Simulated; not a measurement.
# CoSi2: relaxing cell and atoms, part 4 of 4

The task, for CoSi2: 4 runs in a chain (relaxing cell and atoms).

DFT PBEsol, scalar-relativistic, plane waves, PAW.

**5. Relaxing cell and atoms**

It takes the final geometry of step 2: the cell is strained.

The input, input.yaml:

```yaml
crystal:
  lattice:
    - [5.3919707527, 0.0, 0.0]
    - [0.0, 5.3919707527, 0.0]
    - [0.0, 0.0, 5.2485390184]
  atoms:
    - { symbol: Co, position: [0.0, 0.0, 0.0] }
    - { symbol: Co, position: [0.0, 0.5, 0.5] }
    - { symbol: Co, position: [0.5, 0.0, 0.5] }
    - { symbol: Co, position: [0.5, 0.5, 0.0] }
    - { symbol: Si, position: [0.25, 0.25, 0.25] }
    - { symbol: Si, position: [0.75, 0.75, 0.75] }
    - { symbol: Si, position: [0.25, 0.75, 0.75] }
    - { symbol: Si, position: [0.75, 0.25, 0.25] }
    - { symbol: Si, position: [0.75, 0.25, 0.75] }
    - { symbol: Si, position: [0.25, 0.75, 0.25] }
    - { symbol: Si, position: [0.75, 0.75, 0.25] }
    - { symbol: Si, position: [0.25, 0.25, 0.75] }
scf:
  occupations: { method: methfessel_paxton, width: 0.1 }
output:
  forces: true
  stress: true
  eigenvalues: true
  write_density: true
  write_potential: true
  elf: true
  volumetric_format: npy
kpoints:
  mp_grid: { grid: [10, 10, 10] }
hamiltonian:
  xc: pbesol
relax:
  f_tol: 0.005
  adjacent_minimum: "off"
  cell: { stress_tol: 0.03, fix: [a, b, angles] }
```

Launch:

```console
> dft run input.yaml --threads 4 --pin off --max-ram 10240MiB --backend cpu --events-out ev --progress --plain --runs-dir out
```

The log of the run:

```text
Warning: RAYON_NUM_THREADS=4 ignored (pool sized by the plan → 4); use --threads N
Engine: dft, x86_64-unknown-linux-gnu
Pseudopotentials: kind: paw
Pseudopotential: Co, paw, valence charge 17, recommended cutoff 420 eV (normal), Co.paw
Pseudopotential: Si, paw, valence charge 4, recommended cutoff 420 eV (normal), Si.paw
Functional definition: PBEsol
  exchange = pbesol_x
  correlation = pbesol_c
Crystal: 12 atoms, lattice volume = 152.593 Å³
Basis set: ecut = 420 eV, 2981 PW (Γ), exchange–correlation on 80×80×72 points (8 copies of the dense FFT grid, shifted against one another)
Bands: 62, of which v1, the nominal top of the filled ones, is band 50 counted from 1 (49 counted from 0)
Symmetry: 64 space group operations
Space group: I4/mmm (ITA 139), of the structure as read, at distance tolerance 5.3e-5 Å
k-points: 126 of 1000
Non-local potential: Co, projectors of the file, l = 0: 3, l = 1: 2, l = 2: 3, l = 3: 1
Non-local potential: Si, projectors of the file, l = 0: 2, l = 1: 2, l = 2: 2
PAW form: soft (Blöchl's): semilocal exchange-correlation on the pseudo side does not see the compensation charge
PAW frozen core: Co, regenerated for the run's functional, and the local potential with it (the file was generated under x = pbe(κ = 0.804, μ = 0.2195149727645171), c = pbe(β = 0.06672455060314922))
PAW frozen core: Si, regenerated for the run's functional, and the local potential with it (the file was generated under x = pbe(κ = 0.804, μ = 0.2195149727645171), c = pbe(β = 0.06672455060314922))
PAW one-centre angular grid: Co, 590 points (default); XC on 64 Gauss nodes
PAW one-centre angular grid: Si, 110 points (default); XC on 64 Gauss nodes
Initial density: superposition of atomic densities (neutral atoms: chi_scale 0, normalization atom), corrected by the library's trained network
Initial wavefunctions: pseudopotential atomic-orbital guess
Functional: x = pbesol(κ = 0.804, μ = 0.12345679012345678), c = pbesol(β = 0.046)
SCF iter   1: F=—  HF=-25350.861618 eV  |F-HF|=—  |Δ(HF+E_count)|=         —  Δρ=1.67e-2  dr2=2.92e-1  ethr=1.77e-3  ⟨swp⟩=7.4  Hψ=32618  notcnv=0  defer=77
preconditioner: auto → Kerker (q_TF=auto, 2.543 Å⁻¹)  [metal: Δε(μ)=0.014 eV  Ē_g=7.051 eV  σ=0.100 eV  W_gap=0.12  n_scr=32 (ndim 8)  ℏωp=24.8 eV  f_vac=0.003  D(μ)=4.07/eV (n_scr^D=26)]
SCF iter   2: F=—  HF=-25350.833589 eV  |F-HF|=—  |Δ(HF+E_count)|=   2.80e-2  S|Δr|=    0.00e0  Δρ=5.70e-3  dr2=4.60e-2  ethr=2.92e-4  ⟨swp⟩=2.0  Hψ=9811  notcnv=0  defer=613
SCF iter   3: F=—  HF=-25350.830429 eV  |F-HF|=—  |Δ(HF+E_count)|=   3.16e-3  S|Δr|=    0.00e0  Δρ=1.21e-3  dr2=2.83e-3  ethr=4.60e-5  ⟨swp⟩=2.1  Hψ=9083  notcnv=0  defer=613
SCF iter   4: F=—  HF=-25350.830672 eV  |F-HF|=—  |Δ(HF+E_count)|=   2.44e-4  S|Δr|=    0.00e0  Δρ=5.23e-4  dr2=6.21e-4  ethr=2.83e-6  ⟨swp⟩=2.0  Hψ=10545  notcnv=0  defer=613
SCF iter   5: F=—  HF=-25350.830717 eV  |F-HF|=—  |Δ(HF+E_count)|=   4.47e-5  S|Δr|=    0.00e0  Δρ=3.70e-4  dr2=1.49e-4  ethr=6.21e-7  ⟨swp⟩=2.0  Hψ=11052  notcnv=0  defer=613
SCF iter   6: F=—  HF=-25350.830702 eV  |F-HF|=—  |Δ(HF+E_count)|=   1.51e-5  S|Δr|=    0.00e0  Δρ=1.09e-4  dr2=1.21e-5  ethr=1.49e-7  ⟨swp⟩=2.0  Hψ=9899  notcnv=0  defer=613
SCF iter   7: F=—  HF=-25350.830581 eV  |F-HF|=—  |Δ(HF+E_count)|=   1.21e-4  S|Δr|=    0.00e0  Δρ=5.76e-5  dr2=2.85e-6  ethr=1.21e-8  ⟨swp⟩=1.0  Hψ=7153  notcnv=0  defer=613
SCF iter   8: F=-25350.830581 eV  HF=-25350.830581 eV  |F-HF|=3.73e-8  |Δ(HF+E_count)|=   1.82e-7  S|Δr|=    0.00e0  Δρ=7.04e-6  dr2=4.40e-8  ethr=1.00e-10  ⟨swp⟩=14.0  Hψ=57736  notcnv=0
SCF 1 converged in 8 iterations: F = -25350.830581 eV  dr2 = 4.40e-8
relax step   1: F+E_penalty+E_count = -25350.83058100 eV  Δ(F+E_penalty+E_count) = +0.000e0 eV  max|allowed force component| = 6.722e-18 eV/Å  Δτ_max = 0.0000 Å  P = -3.284 GPa  Ω = 152.593 Å³  fix = [a, b, alpha, beta, gamma]  reactions: a -4.231, b -4.231 GPa  (8 SCF iters, dr2 threshold 1.00e-7 eV, accepted)
Crystal: 12 atoms, lattice volume = 152.168 Å³
Initial density: handed on by an earlier stage of this run
Initial wavefunctions: those handed on with the density
iter 1 solved again at ethr=8.72e-8 eV; its pass at ethr=3.10e-3 eV (dr2=8.72e-5 eV) is discarded
SCF iter   1: F=—  HF=-25350.833642 eV  |F-HF|=—  |Δ(HF+E_count)|=         —  Δρ=3.45e-4  dr2=1.10e-4  ethr=8.72e-8  ⟨swp⟩=3.0  Hψ=38673  notcnv=0
preconditioner: auto → Kerker (q_TF=auto, 2.544 Å⁻¹)  [metal: Δε(μ)=0.009 eV  Ē_g=7.079 eV  σ=0.100 eV  W_gap=0.07  n_scr=32 (ndim 8)  ℏωp=24.8 eV  f_vac=0.000  D(μ)=3.93/eV (n_scr^D=26)]
SCF iter   2: F=—  HF=-25350.833496 eV  |F-HF|=—  |Δ(HF+E_count)|=   1.46e-4  S|Δr|=    0.00e0  Δρ=1.71e-4  dr2=3.98e-5  ethr=8.72e-8  ⟨swp⟩=1.4  Hψ=8247  notcnv=0
SCF iter   3: F=—  HF=-25350.833488 eV  |F-HF|=—  |Δ(HF+E_count)|=   7.97e-6  S|Δr|=    0.00e0  Δρ=6.36e-5  dr2=9.35e-6  ethr=3.98e-8  ⟨swp⟩=1.0  Hψ=7812  notcnv=0
SCF iter   4: F=-25350.833486 eV  HF=-25350.833486 eV  |F-HF|=6.38e-7  |Δ(HF+E_count)|=   1.76e-6  S|Δr|=    0.00e0  Δρ=2.29e-5  dr2=9.18e-7  ethr=1.20e-9  ⟨swp⟩=8.0  Hψ=55494  notcnv=0
SCF 2 converged in 4 iterations: F = -25350.833486 eV  dr2 = 9.18e-7
relax step   2: F+E_penalty+E_count = -25350.83348563 eV  Δ(F+E_penalty+E_count) = -2.905e-3 eV  max|allowed force component| = 2.891e-17 eV/Å  Δτ_max = 0.0000 Å  P = -2.765 GPa  Ω = 152.168 Å³  energy of the carried Pulay correction = +2.126e-4 eV  fix = [a, b, alpha, beta, gamma]  reactions: a -3.828, b -3.828 GPa  (4 SCF iters, dr2 threshold 1.20e-6 eV, accepted)
Crystal: 12 atoms, lattice volume = 151.807 Å³
Basis set: ecut = 420 eV, 2949 PW (Γ), exchange–correlation on 80×80×72 points (8 copies of the dense FFT grid, shifted against one another)
iter 1 solved again at ethr=6.65e-8 eV; its pass at ethr=3.10e-3 eV (dr2=6.65e-5 eV) is discarded
SCF iter   1: F=—  HF=-25350.834528 eV  |F-HF|=—  |Δ(HF+E_count)|=         —  Δρ=2.82e-4  dr2=7.88e-5  ethr=6.65e-8  ⟨swp⟩=3.0  Hψ=38489  notcnv=0
preconditioner: auto → Kerker (q_TF=auto, 2.545 Å⁻¹)  [metal: Δε(μ)=0.013 eV  Ē_g=7.094 eV  σ=0.100 eV  W_gap=0.11  n_scr=32 (ndim 8)  ℏωp=24.9 eV  f_vac=0.000  D(μ)=3.91/eV (n_scr^D=26)]
SCF iter   2: F=—  HF=-25350.834381 eV  |F-HF|=—  |Δ(HF+E_count)|=   1.47e-4  S|Δr|=    0.00e0  Δρ=1.48e-4  dr2=3.20e-5  ethr=6.65e-8  ⟨swp⟩=1.0  Hψ=7816  notcnv=0
SCF iter   3: F=—  HF=-25350.834374 eV  |F-HF|=—  |Δ(HF+E_count)|=   6.56e-6  S|Δr|=    0.00e0  Δρ=4.87e-5  dr2=5.94e-6  ethr=3.20e-8  ⟨swp⟩=1.0  Hψ=7846  notcnv=0
SCF iter   4: F=-25350.834373 eV  HF=-25350.834373 eV  |F-HF|=4.77e-7  |Δ(HF+E_count)|=   9.16e-7  S|Δr|=    0.00e0  Δρ=2.08e-5  dr2=7.11e-7  ethr=1.02e-9  ⟨swp⟩=8.0  Hψ=54971  notcnv=0
SCF 3 converged in 4 iterations: F = -25350.834373 eV  dr2 = 7.11e-7
relax step   3: F+E_penalty+E_count = -25350.83437282 eV  Δ(F+E_penalty+E_count) = -8.872e-4 eV  max|allowed force component| = 4.698e-17 eV/Å  Δτ_max = 0.0000 Å  P = -2.318 GPa  Ω = 151.807 Å³  energy of the carried Pulay correction = +3.933e-4 eV  fix = [a, b, alpha, beta, gamma]  reactions: a -3.484, b -3.484 GPa  (4 SCF iters, dr2 threshold 1.02e-6 eV, accepted)
Initial wavefunctions: pseudopotential atomic-orbital guess (no wavefunctions were taken with the density)
iter 1 solved again at ethr=4.13e-6 eV; its pass at ethr=3.10e-3 eV (dr2=4.13e-3 eV) is discarded
SCF iter   1: F=—  HF=-25350.834139 eV  |F-HF|=—  |Δ(HF+E_count)|=         —  Δρ=3.53e-5  dr2=1.01e-6  ethr=4.13e-6  ⟨swp⟩=2.9  Hψ=49549  notcnv=0
eigensolver tolerance schedule: the retry pair's looser diagonalisation over-reported the residual by 4093.00 of it (diagonalisation noise at an unbounded share of the residual, at the tolerance the schedule requests for it); recorded, not acted on — ethr = c·dr2/N_el stays at c = 1.0e-1
preconditioner: auto → Kerker (q_TF=auto, 2.545 Å⁻¹)  [metal: Δε(μ)=0.013 eV  Ē_g=7.093 eV  σ=0.100 eV  W_gap=0.11  n_scr=32 (ndim 8)  ℏωp=24.9 eV  f_vac=0.000  D(μ)=3.91/eV (n_scr^D=26)]
SCF iter   2: F=—  HF=-25350.834012 eV  |F-HF|=—  |Δ(HF+E_count)|=   1.27e-4  S|Δr|=    0.00e0  Δρ=1.52e-5  dr2=2.98e-7  ethr=1.01e-9  ⟨swp⟩=2.8  Hψ=14916  notcnv=0
SCF iter   3: F=—  HF=-25350.834012 eV  |F-HF|=—  |Δ(HF+E_count)|=   1.20e-8  S|Δr|=    0.00e0  Δρ=4.46e-6  dr2=4.87e-8  ethr=2.98e-10  ⟨swp⟩=2.0  Hψ=12131  notcnv=0
SCF iter   4: F=—  HF=-25350.834012 eV  |F-HF|=—  |Δ(HF+E_count)|=   1.07e-8  S|Δr|=    0.00e0  Δρ=3.57e-6  dr2=1.37e-8  ethr=4.87e-11  ⟨swp⟩=2.0  Hψ=11739  notcnv=0
SCF iter   5: F=—  HF=-25350.834012 eV  |F-HF|=—  |Δ(HF+E_count)|=  1.53e-10  S|Δr|=    0.00e0  Δρ=7.63e-7  dr2=8.85e-10  ethr=1.37e-11  ⟨swp⟩=2.2  Hψ=10413  notcnv=0
SCF iter   6: F=—  HF=-25350.834012 eV  |F-HF|=—  |Δ(HF+E_count)|=  7.28e-11  S|Δr|=    0.00e0  Δρ=3.73e-7  dr2=2.07e-10  ethr=1.00e-12  ⟨swp⟩=1.0  Hψ=7813  notcnv=0
SCF iter   7: F=-25350.834012 eV  HF=-25350.834012 eV  |F-HF|=3.64e-12  |Δ(HF+E_count)|=  2.18e-11  S|Δr|=    0.00e0  Δρ=2.79e-8  dr2=1.82e-12  ethr=1.00e-12  ⟨swp⟩=6.1  Hψ=36195  notcnv=0
SCF 4 converged in 7 iterations: F = -25350.834012 eV  dr2 = 1.82e-12
relax step   4: F+E_penalty+E_count = -25350.83401204 eV  Δ(F+E_penalty+E_count) = +3.608e-4 eV  max|allowed force component| = 4.539e-17 eV/Å  Δτ_max = 0.0000 Å  P = -2.323 GPa  Ω = 151.807 Å³  fix = [a, b, alpha, beta, gamma]  reactions: a -3.486, b -3.486 GPa  stress off target by 2.19e-3 GPa on what of the cell is left free  SCF on the basis re-selected at this cell (its energy is not comparable with the rows above)  (7 SCF iters)
basis re-selected at this cell: Δ(F+E_penalty+E_count) = +3.608e-4 eV, ΔP = -0.005 GPa vs the last step (what re-selecting the basis moved, of the pressure what is left beyond the Pulay correction that the steps carried, after the strain that the cell walked since its last selection, with what the two solves' SCF thresholds leave and, on support functions, any second-order correction that the steps lacked; it is no measure of the basis error at this ecutwfc). This SCF's stress stands 2.19e-3 GPa from its target on what of the cell is left free (relax.cell.stress_tol is 3.00e-2 GPa) and its largest allowed force component is 4.54e-17 eV/Å (relax.f_tol is 5.00e-3 eV/Å): within both
SCF converged after 7 iterations
Stability not checked: this state was not tested for a lower state beside it, because cold or Methfessel-Paxton smearing, or corrected tetrahedra, fill the levels in a way that the test cannot read (fill_not_monotonic; see scf.lower_state_search)
Free energy (F): -25350.834012 eV
Harris-Foulkes:  -25350.834012 eV  (|F-HF|=3.64e-12)
Internal energy: -25350.834606 eV  (E = F + TS)
E sigma→0 (E₀):  -25350.834161 eV
Entropy (-TS):   0.000594 eV (0.050 meV/atom)
Fermi energy:    12.963607 eV
--- Per-component energies (eV) ---
  E_band       = -1124.847385
  E_kinetic    = 2194.588539
  E_local      = -16333.254371  (includes V_loc(G=0)·N_el)
  E_nonlocal   = 2014.436530
  E_hartree    = 7101.087704
  E_xc         = -1089.780813
  E_vxc        = -1221.538094  (∫ρ·V_xc dr)
  E_paw        = -9926.780493  (= ΣΔE_a)
  E_vpaw       = -1981.255592  (= ΣTr[D̂ρ^β])
  E_aug_tail   = 0.000380  (compensation charges beyond the density's cutoff)
  E_ewald      = -9312.138245
  E_core_change = 1.006162  (= ΣΔE_core)
  E_smearing   = 0.000594  (= −TS)
  E_closure    = -0.000000  (closes the sum)
  Σ components = -25350.834012   (vs F -25350.834012, Δ=0.00e0)
--- Forces (eV/Å), atoms counted from 1 ---
  atom   1  Co    -0.00000000     0.00000000     0.00000000
  atom   2  Co    -0.00000000     0.00000000     0.00000000
  atom   3  Co     0.00000000     0.00000000     0.00000000
  atom   4  Co     0.00000000     0.00000000     0.00000000
  atom   5  Si     0.00000000     0.00000000     0.00000000
  atom   6  Si    -0.00000000    -0.00000000    -0.00000000
  atom   7  Si     0.00000000     0.00000000     0.00000000
  atom   8  Si    -0.00000000    -0.00000000    -0.00000000
  atom   9  Si     0.00000000     0.00000000     0.00000000
  atom  10  Si    -0.00000000    -0.00000000    -0.00000000
  atom  11  Si     0.00000000     0.00000000     0.00000000
  atom  12  Si    -0.00000000    -0.00000000    -0.00000000
  max |Σ_I F_I| component: 1.21e-17 eV/Å
--- Stress (GPa, compression-positive) ---
       -3.486301      -0.000000      -0.000000
       -0.000000      -3.486301       0.000000
       -0.000000       0.000000       0.002189
  P = ⅓ Tr σ = -2.3235 GPa (-23.235 kbar)
--- Band table (eV; the first three rows and the last of 126) ---
  k-point 0: bands = ["-81.4965", "-81.4965", "-81.4964", "-81.4964", "-44.9690", "-44.9690", "-44.9675", "-44.9675", "-44.9672", "-44.9672", "-44.9664", "-44.9664", "-44.9324", "-44.9307", "-44.9307", "-44.9297", "-0.2547", "3.7282", "3.7282", "4.2201", "5.6714", "5.6714", "5.6924", "6.2409", "6.6463", "6.6463", "8.7293", "8.8879", "8.8879", "9.1514", "9.1514", "9.1587", "9.1587", "9.5362", "9.5362", "10.8665", "10.8665", "10.9578", "10.9594", "10.9594", "11.0003", "11.0003", "11.0465", "11.0465", "11.0837", "11.1047", "11.6024", "11.6434", "11.6434", "13.8768", "14.4738", "14.7040", "14.7040", "15.7592", "15.9223", "15.9223", "16.1829", "16.2682", "16.2682", "16.6112", "16.6139", "16.6139"]
  k-point 1: bands = ["-81.4965", "-81.4965", "-81.4965", "-81.4965", "-44.9690", "-44.9690", "-44.9675", "-44.9675", "-44.9672", "-44.9672", "-44.9664", "-44.9664", "-44.9324", "-44.9307", "-44.9307", "-44.9298", "-0.2010", "3.7703", "3.7703", "3.7730", "5.7228", "5.7228", "6.2005", "6.2828", "6.4804", "6.4804", "8.6295", "8.8867", "8.8867", "9.1295", "9.1295", "9.2443", "9.2443", "9.3214", "9.3214", "10.8669", "10.8669", "10.9726", "11.0388", "11.0388", "11.0619", "11.0789", "11.0789", "11.1425", "11.1425", "11.1439", "11.5856", "11.6945", "11.6945", "13.9308", "14.4693", "14.7772", "14.7772", "15.5082", "15.5082", "15.7684", "16.0690", "16.0690", "16.3141", "16.4385", "17.4477", "17.4477"]
  k-point 2: bands = ["-81.4965", "-81.4965", "-81.4965", "-81.4965", "-44.9688", "-44.9688", "-44.9674", "-44.9674", "-44.9674", "-44.9674", "-44.9665", "-44.9665", "-44.9322", "-44.9307", "-44.9307", "-44.9300", "-0.0402", "3.0267", "3.8960", "3.8960", "5.8761", "5.8761", "6.0898", "6.0898", "6.4074", "7.1196", "8.3630", "8.6634", "8.6634", "8.8845", "8.8845", "9.0757", "9.0757", "9.6930", "9.6930", "10.8678", "10.8678", "10.9287", "11.0126", "11.0126", "11.0157", "11.3024", "11.3024", "11.3310", "11.3504", "11.3504", "11.5369", "11.8874", "11.8874", "14.0534", "14.4555", "14.6757", "14.6757", "15.0073", "15.0073", "15.7996", "15.9092", "16.5140", "16.5140", "16.7137", "17.7218", "18.3936"]
  k-point 125: bands = ["-81.4965", "-81.4965", "-81.4965", "-81.4965", "-44.9682", "-44.9682", "-44.9682", "-44.9682", "-44.9669", "-44.9669", "-44.9669", "-44.9669", "-44.9309", "-44.9309", "-44.9309", "-44.9309", "3.0960", "3.0960", "3.0960", "3.0960", "3.6589", "3.6589", "3.6589", "3.6589", "9.2841", "9.2841", "9.2841", "9.2841", "9.3651", "9.3651", "9.3651", "9.3651", "10.7449", "10.7449", "10.7449", "10.7449", "11.3127", "11.3127", "11.3127", "11.3127", "11.3285", "11.3285", "11.3285", "11.3285", "12.3772", "12.3772", "12.3772", "12.3772", "12.5921", "12.5921", "12.5921", "12.5921", "15.6888", "15.6888", "15.6888", "15.6888", "16.4103", "16.4103", "16.4103", "16.4103", "16.4311", "16.4311"]
--- Relaxed structure (3 steps of the walk, 3 accepted, 1 SCFs on fresh bases) ---
  F+E_penalty+E_count = -25350.83401204 eV   max|allowed force component| = 4.539e-17 eV/Å   (the final SCF, on the basis selected at the relaxed cell)
  cell:  # Å, volume = 151.8074 Å³
    - [5.3919707527, 6.029589710596995e-129, -2.0471690499496138e-129]
    - [6.029589710596995e-129, 5.3919707527, -2.3571945819421817e-129]
    - [-1.9927123363087762e-129, -2.2944908837069436e-129, 5.2215322947191005]
  atoms:
    - { symbol: Co, position: [-3.119117346889006e-35, 1.656863042474007e-36, -4.897390120921022e-37] }
    - { symbol: Co, position: [-2.64473129683329e-35, 0.5, 0.49999999999999994] }
    - { symbol: Co, position: [0.5, -1.2731684431642372e-36, 0.49999999999999994] }
    - { symbol: Co, position: [0.5, 0.5, -5.972426976732954e-37] }
    - { symbol: Si, position: [0.25, 0.25, 0.24999999999999997] }
    - { symbol: Si, position: [0.7499999999999999, 0.7499999999999999, 0.7499999999999999] }
    - { symbol: Si, position: [0.25, 0.7499999999999999, 0.7499999999999999] }
    - { symbol: Si, position: [0.7499999999999999, 0.25, 0.24999999999999997] }
    - { symbol: Si, position: [0.7499999999999999, 0.25, 0.7499999999999999] }
    - { symbol: Si, position: [0.25, 0.7499999999999999, 0.24999999999999997] }
    - { symbol: Si, position: [0.7499999999999999, 0.7499999999999999, 0.24999999999999997] }
    - { symbol: Si, position: [0.25, 0.25, 0.7499999999999999] }
```

Run time: 52 s. Hardware: 4 threads of Intel Xeon Platinum 8488C (Sapphire Rapids), shared host; peak memory 1.2 GiB.

The steps of the relaxation:

```csv
step,E - E(step 1) (eV/cell),largest force component (eV/Å),pressure (GPa),volume (Å³)
1,0.0000,0.0000,-3.28,152.59
2,-0.0029,0.0000,-2.76,152.17
3,-0.0038,0.0000,-2.32,151.81
4,-0.0034,0.0000,-2.32,151.81
```

Step 1 is the start. Step 4 repeats the geometry before it on a plane-wave basis chosen anew for that cell, so its energy need not be comparable with the rows above.

|  | before | after | change |
| --- | --- | --- | --- |
| a (Å) | 5.392 | 5.392 | 0.0 % |
| b (Å) | 5.392 | 5.392 | 0.0 % |
| c (Å) | 5.249 | 5.222 | -0.5 % |
| volume (Å³/atom) | 12.72 | 12.65 | -0.5 % |
| shortest distance (Å) | 2.314 | 2.310 | -0.2 % |
| space group (0.01 Å) | I4/mmm | I4/mmm | same |

The run keeps the 64 symmetry operations of the start, so it could not have lowered the symmetry.

Density in a lattice plane of the grid's cell (edges 5.39 and 5.22 Å, at 0.250 of the third edge), which holds Si.

Values in e/Å³, 12 rows by 12 columns:
```
0.24 0.29 0.38 0.41 0.38 0.29 0.25 0.29 0.38 0.41 0.38 0.29
0.30 0.36 0.35 0.24 0.35 0.36 0.30 0.36 0.35 0.24 0.35 0.36
0.33 0.39 0.24 0.07 0.24 0.39 0.33 0.39 0.24 0.07 0.24 0.39
0.30 0.36 0.35 0.24 0.35 0.36 0.30 0.36 0.35 0.24 0.35 0.36
0.24 0.29 0.38 0.41 0.38 0.29 0.25 0.29 0.38 0.41 0.38 0.29
0.24 0.25 0.32 0.37 0.32 0.25 0.23 0.25 0.32 0.37 0.32 0.25
0.24 0.29 0.38 0.41 0.38 0.29 0.25 0.29 0.38 0.41 0.38 0.29
0.30 0.36 0.35 0.24 0.35 0.36 0.30 0.36 0.35 0.24 0.35 0.36
0.33 0.39 0.24 0.07 0.24 0.39 0.33 0.39 0.24 0.07 0.24 0.39
0.30 0.36 0.35 0.24 0.35 0.36 0.30 0.36 0.35 0.24 0.35 0.36
0.24 0.29 0.38 0.41 0.38 0.29 0.25 0.29 0.38 0.41 0.38 0.29
0.22 0.25 0.32 0.36 0.32 0.25 0.24 0.25 0.32 0.36 0.32 0.25
```
Columns run along the first of these edges and rows up along the second, over one cell in 12 and 12 even steps from the bottom left corner. Atoms in the plane (fractional): Si at (0.25, 0.25), Si at (0.75, 0.25), Si at (0.75, 0.75), Si at (0.25, 0.75).

ELF in the same plane.

Values, 12 rows by 12 columns:
```
0.36 0.50 0.65 0.67 0.65 0.51 0.37 0.51 0.65 0.67 0.65 0.50
0.55 0.63 0.44 0.28 0.44 0.64 0.55 0.64 0.44 0.28 0.44 0.63
0.63 0.66 0.29 0.41 0.26 0.66 0.64 0.66 0.26 0.41 0.29 0.66
0.55 0.64 0.44 0.25 0.44 0.64 0.56 0.64 0.44 0.25 0.44 0.64
0.37 0.50 0.65 0.67 0.65 0.50 0.37 0.50 0.65 0.67 0.65 0.50
0.28 0.39 0.59 0.68 0.60 0.39 0.28 0.39 0.60 0.68 0.59 0.39
0.37 0.50 0.65 0.67 0.65 0.50 0.37 0.50 0.65 0.67 0.65 0.50
0.55 0.64 0.44 0.25 0.44 0.64 0.56 0.64 0.44 0.25 0.44 0.64
0.63 0.66 0.29 0.41 0.26 0.66 0.64 0.66 0.26 0.41 0.29 0.66
0.55 0.63 0.44 0.28 0.44 0.64 0.55 0.64 0.44 0.28 0.44 0.63
0.36 0.50 0.65 0.67 0.65 0.51 0.37 0.51 0.65 0.67 0.65 0.50
0.27 0.38 0.59 0.68 0.59 0.38 0.28 0.38 0.59 0.68 0.59 0.38
```
Columns run along the first of these edges and rows up along the second, over one cell in 12 and 12 even steps from the bottom left corner. Atoms in the plane (fractional): Si at (0.25, 0.25), Si at (0.75, 0.25), Si at (0.75, 0.75), Si at (0.25, 0.75).

Both are smooth fields of the valence electrons: close to the nuclei they are not physical.

Outside the cores ELF peaks at 0.75 on the Si–Co line, 0.8 Å from Si.

**6. Summary of results**

This closing draws on all 4 parts.

| step | volume (Å³/atom) | pressure (GPa) | energy above the lowest (meV/atom) | gap on the mesh (eV) | time |
| --- | --- | --- | --- | --- | --- |
| 2 | 12.49 | 0.0 | 0.0 | 0.00 | 32 s |
| 3 | 12.54 | -0.8 | 0.4 | 0.00 | 47 s |
| 4 | 12.60 | -1.5 | 1.8 | 0.00 | 46 s |
| 5 | 12.65 | -2.3 | 4.0 | 0.00 | 52 s |

| quantity | value |
| --- | --- |
| relaxed cell, step 2 | a = 5.312 Å, b = 5.312 Å, c = 5.312 Å, α = 90.00°, β = 90.00°, γ = 90.00° |

In words: Spin polarisation is off in the runs that give these values; a magnetic solution could lie lower.
